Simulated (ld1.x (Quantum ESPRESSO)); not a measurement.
**A TM potential for Bi, from input to tests**

Do these settings give a usable potential? It is generated, then checked for transferability, scattering, ghosts and hardness.

The numbers are computed with ld1.x (Quantum ESPRESSO) 7.5 (PBE, scalar-relativistic, spin-unpolarised reference atom).

## Step 1: Starting point

The settings as typed:

```json
{"element": "bismuth (Bi, Z = 83)", "type": "norm-conserving Troullier–Martins (Kleinman–Bylander form)", "frozen core": "[Xe] 4f14", "valence charge": "15", "reference configuration": "5d10 6s1 6p4", "partial waves": "6s (bound): rc 1.75 bohr; 6p (bound): rc 2.65 bohr; 5d (bound): rc 1.20 bohr", "local potential": "the d channel", "core correction": "not asked for"}
```

The outer shells as boxes (Hund's rule for the drawing; the calculation is spin-unpolarised):

```
[Xe] core
4f [↑↓][↑↓][↑↓][↑↓][↑↓][↑↓][↑↓]
5d [↑↓][↑↓][↑↓][↑↓][↑↓]
6s [↑ ]
6p [↑↓][↑ ][↑ ]
```

The nodes and maxima of the atom's own shells, from an earlier all-electron run, set the scale for the radii.

All-electron outer shells of the reference configuration (PBE, scalar-relativistic, ld1.x):

```csv
shell,level (eV),outermost node (bohr),outermost maximum (bohr)
4f,-154.36,–,0.34
5p,-97.60,0.48,0.86
5d,-28.70,0.51,1.03
6s,-15.50,0.98,1.86
6p,-5.24,1.14,2.41
```

## Step 2: Generation

Bi.in reads:

```
 &input
   title='Bi', zed=83., rel=1, dft='PBE', iswitch=3,
   config='[Xe] 4f14 5d10 6s1 6p4',
   nld=3, rlderiv=2.90, eminld=-4.0, emaxld=5.0, deld=0.02
 /
 &inputp
   pseudotype=2, tm=.true., lloc=2,
   nlcc=.false.,
   file_pseudopw='Bi.UPF', file_wfcaegen='ae.wfc', file_wfcncgen='nc.wfc', file_beta='beta', file_chi='chi'
 /
3
6S  1  0   1.00   0.00  1.75  1.75  0.0
6P  2  1   4.00   0.00  2.65  2.65  0.0
5D  3  2  10.00   0.00  1.20  1.20  0.0
 &test
   configts(1)='5d10 6s1 6p4'
 /
```

Command:

```
$ ld1.x < Bi.in > Bi.out
```

Output in Bi.out (without the banner and most projector matrices):

```text
     Program LD1 v.7.5
     --------------------------- All-electron run ----------------------------

     Bi
     scalar relativistic calculation

     atomic number is 83.00
     dft =PBE   lsd =0 sic =0 latt =0  beta=0.20 tr2=1.0E-14
     Exchange-correlation= PBE
                           (   1   4   3   4   0   0   0)
     mesh =1283 r(mesh) = 100.09897 a.u. xmin = -7.00 dx = 0.01250
     1 Ry =  13.60569312 eV, c = 137.03599908

     n l     nl                  e(Ry)          e(Ha)          e(eV)
     1 0     1S 1( 2.00)     -6665.6386     -3332.8193    -90690.6332
     2 0     2S 1( 2.00)     -1197.7173      -598.8587    -16295.7740
     2 1     2P 1( 6.00)     -1024.2915      -512.1458    -13936.1959
     3 0     3S 1( 2.00)      -289.2141      -144.6071     -3934.9587
     3 1     3P 1( 6.00)      -239.6820      -119.8410     -3261.0402
     4 0     4S 1( 2.00)       -66.4851       -33.2426      -904.5763
     4 1     4P 1( 6.00)       -50.2608       -25.1304      -683.8324
     3 2     3D 1(10.00)      -190.0134       -95.0067     -2585.2636
     5 0     5S 1( 2.00)       -11.7265        -5.8632      -159.5472
     5 1     5P 1( 6.00)        -7.1736        -3.5868       -97.6017
     4 2     4D 1(10.00)       -31.7388       -15.8694      -431.8280
     4 3     4F 1(14.00)       -11.3453        -5.6726      -154.3601
     5 2     5D 1(10.00)        -2.1095        -1.0548       -28.7013
     6 0     6S 1( 1.00)        -1.1393        -0.5696       -15.5004
     6 1     6P 1( 4.00)        -0.3853        -0.1927        -5.2426

     final scf error:  7.8E-15 reached in  26 iterations

     Etot =  -43060.810449 Ry,  -21530.405225 Ha, -585872.172598 eV

     Ekin =   48863.517653 Ry,   24431.758827 Ha,  664822.026098 eV
     Encl = -107649.825795 Ry,  -53824.912898 Ha,-1464650.494512 eV
     Eh   =   16514.443530 Ry,    8257.221765 Ha,  224690.450762 eV
     Exc  =    -788.945837 Ry,    -394.472918 Ha,  -10734.154946 eV

     normalization and overlap integrals

     s(1S/1S) =  1.000000  <r> =   0.0158  <r2> =    0.0003  r(max) =   0.0096
     s(2S/2S) =  1.000000  <r> =   0.0665  <r2> =    0.0052  r(max) =   0.0561
     s(2P/2P) =  1.000000  <r> =   0.0605  <r2> =    0.0045  r(max) =   0.0471
     s(3S/3S) =  1.000000  <r> =   0.1716  <r2> =    0.0337  r(max) =   0.1582
     s(3P/3P) =  1.000000  <r> =   0.1737  <r2> =    0.0350  r(max) =   0.1582
     s(4S/4S) =  1.000000  <r> =   0.3770  <r2> =    0.1603  r(max) =   0.3565
     s(4P/4P) =  1.000000  <r> =   0.4026  <r2> =    0.1841  r(max) =   0.3748
     s(3D/3D) =  1.000000  <r> =   0.1575  <r2> =    0.0290  r(max) =   0.1295
     s(5S/5S) =  1.000000  <r> =   0.8308  <r2> =    0.7728  r(max) =   0.7739
     s(5P/5P) =  1.000000  <r> =   0.9476  <r2> =    1.0117  r(max) =   0.8553
     s(4D/4D) =  1.000000  <r> =   0.4225  <r2> =    0.2059  r(max) =   0.3795
     s(4F/4F) =  1.000000  <r> =   0.4410  <r2> =    0.2321  r(max) =   0.3434
     s(5D/5D) =  1.000000  <r> =   1.2290  <r2> =    1.7473  r(max) =   1.0316
     s(6S/6S) =  1.000000  <r> =   2.1466  <r2> =    5.2115  r(max) =   1.8564
     s(6P/6P) =  1.000000  <r> =   2.9627  <r2> =   10.1359  r(max) =   2.4137

     ------------------------ End of All-electron run ------------------------

     --------------------- Generating NC pseudopotential ---------------------

      Generating local pot.: lloc=2, matching radius rcloc =   1.2000

      Wfc   6S  rcut= 1.744  Using Troullier-Martins method

      Wfc   6P  rcut= 2.668  Using Troullier-Martins method

     ------------------- End of pseudopotential generation -------------------

     [... the all-electron block is printed once more ...]


     Computing logarithmic derivative in   2.89339
     Computing logarithmic derivative in   2.89339
     Computing the partial wave expansion
     R is outside the sphere for l=    0 j= 0.00
     R is outside the sphere for l=    1 j= 0.00
       no projector for channel:   2

     ---------------------- Testing the pseudopotential ----------------------

     Bi
     scalar relativistic calculation

     atomic number is 83.00   valence charge is 15.00
     dft =PBE   lsd =0 sic =0 latt =0  beta=0.20 tr2=1.0E-14
     mesh =1283 r(mesh) = 100.09897 xmin = -7.00 dx = 0.01250

     n l     nl             e AE (Ry)        e PS (Ry)    De AE-PS (Ry)
     3 2     5D   1(10.00)       -2.10951       -2.10952        0.00002
     1 0     6S   1( 1.00)       -1.13925       -1.13926        0.00001
     2 1     6P   1( 4.00)       -0.38533       -0.38533        0.00000

     eps = 6.0E-15  iter = 14

     Etot =  -43060.810449 Ry,  -21530.405225 Ha, -585872.172598 eV
     Etotps =  -140.276511 Ry,     -70.138256 Ha,   -1908.559163 eV

     Ekin =      80.121780 Ry,      40.060890 Ha,    1090.112352 eV
     Encl =    -329.054145 Ry,    -164.527073 Ha,   -4477.009724 eV
     Ehrt =     121.250692 Ry,      60.625346 Ha,    1649.699712 eV
     Ecxc =     -15.861761 Ry,      -7.930880 Ha,    -215.810248 eV
     Epseu=       3.266922 Ry,       1.633461 Ha,      44.448745 eV

     ---------------------- End of pseudopotential test ----------------------
```

It took 1.8 s on 1 thread of Neoverse-V1, shared host. (Generation and the later configuration tests together.)

Partial waves on a coarse radial grid (AE all-electron, PS pseudo):

| r (bohr) | 6s AE | 6s PS | 6p AE | 6p PS |
| --- | --- | --- | --- | --- |
| 0.132 | -0.1868 | 0.0243 | -0.1294 | 0.0029 |
| 0.265 | 0.2443 | 0.0505 | 0.1561 | 0.0116 |
| 0.398 | 0.0867 | 0.0805 | 0.1135 | 0.0263 |
| 0.530 | -0.2705 | 0.1161 | -0.1185 | 0.0471 |
| 0.663 | -0.4076 | 0.1604 | -0.2719 | 0.0746 |
| 0.795 | -0.3160 | 0.2156 | -0.2921 | 0.1089 |
| 0.928 | -0.1018 | 0.2852 | -0.2147 | 0.1506 |
| 1.060 | 0.1405 | 0.3696 | -0.0875 | 0.1992 |
| 1.193 | 0.3617 | 0.4682 | 0.0561 | 0.2547 |
| 1.325 | 0.5363 | 0.5722 | 0.1929 | 0.3151 |
| 1.458 | 0.6623 | 0.6692 | 0.3144 | 0.3790 |
| 1.590 | 0.7421 | 0.7425 | 0.4147 | 0.4423 |
| 1.723 | 0.7845 | 0.7845 | 0.4950 | 0.5022 |
| 1.855 | 0.7970 | 0.7970 | 0.5554 | 0.5542 |
| 1.988 | 0.7872 | 0.7872 | 0.5990 | 0.5961 |
| 2.120 | 0.7616 | 0.7616 | 0.6277 | 0.6257 |
| 2.252 | 0.7252 | 0.7252 | 0.6442 | 0.6434 |
| 2.385 | 0.6817 | 0.6817 | 0.6507 | 0.6505 |
| 2.518 | 0.6342 | 0.6342 | 0.6488 | 0.6487 |
| 2.650 | 0.5854 | 0.5854 | 0.6403 | 0.6403 |
| 2.782 | 0.5366 | 0.5366 | 0.6266 | 0.6266 |
| 2.915 | 0.4887 | 0.4887 | 0.6088 | 0.6088 |
| 3.048 | 0.4429 | 0.4429 | 0.5879 | 0.5879 |
| 3.180 | 0.3999 | 0.3999 | 0.5651 | 0.5651 |
| 3.312 | 0.3598 | 0.3598 | 0.5408 | 0.5408 |
| 3.445 | 0.3223 | 0.3223 | 0.5154 | 0.5154 |

(Part 1 of 2 ends here.)
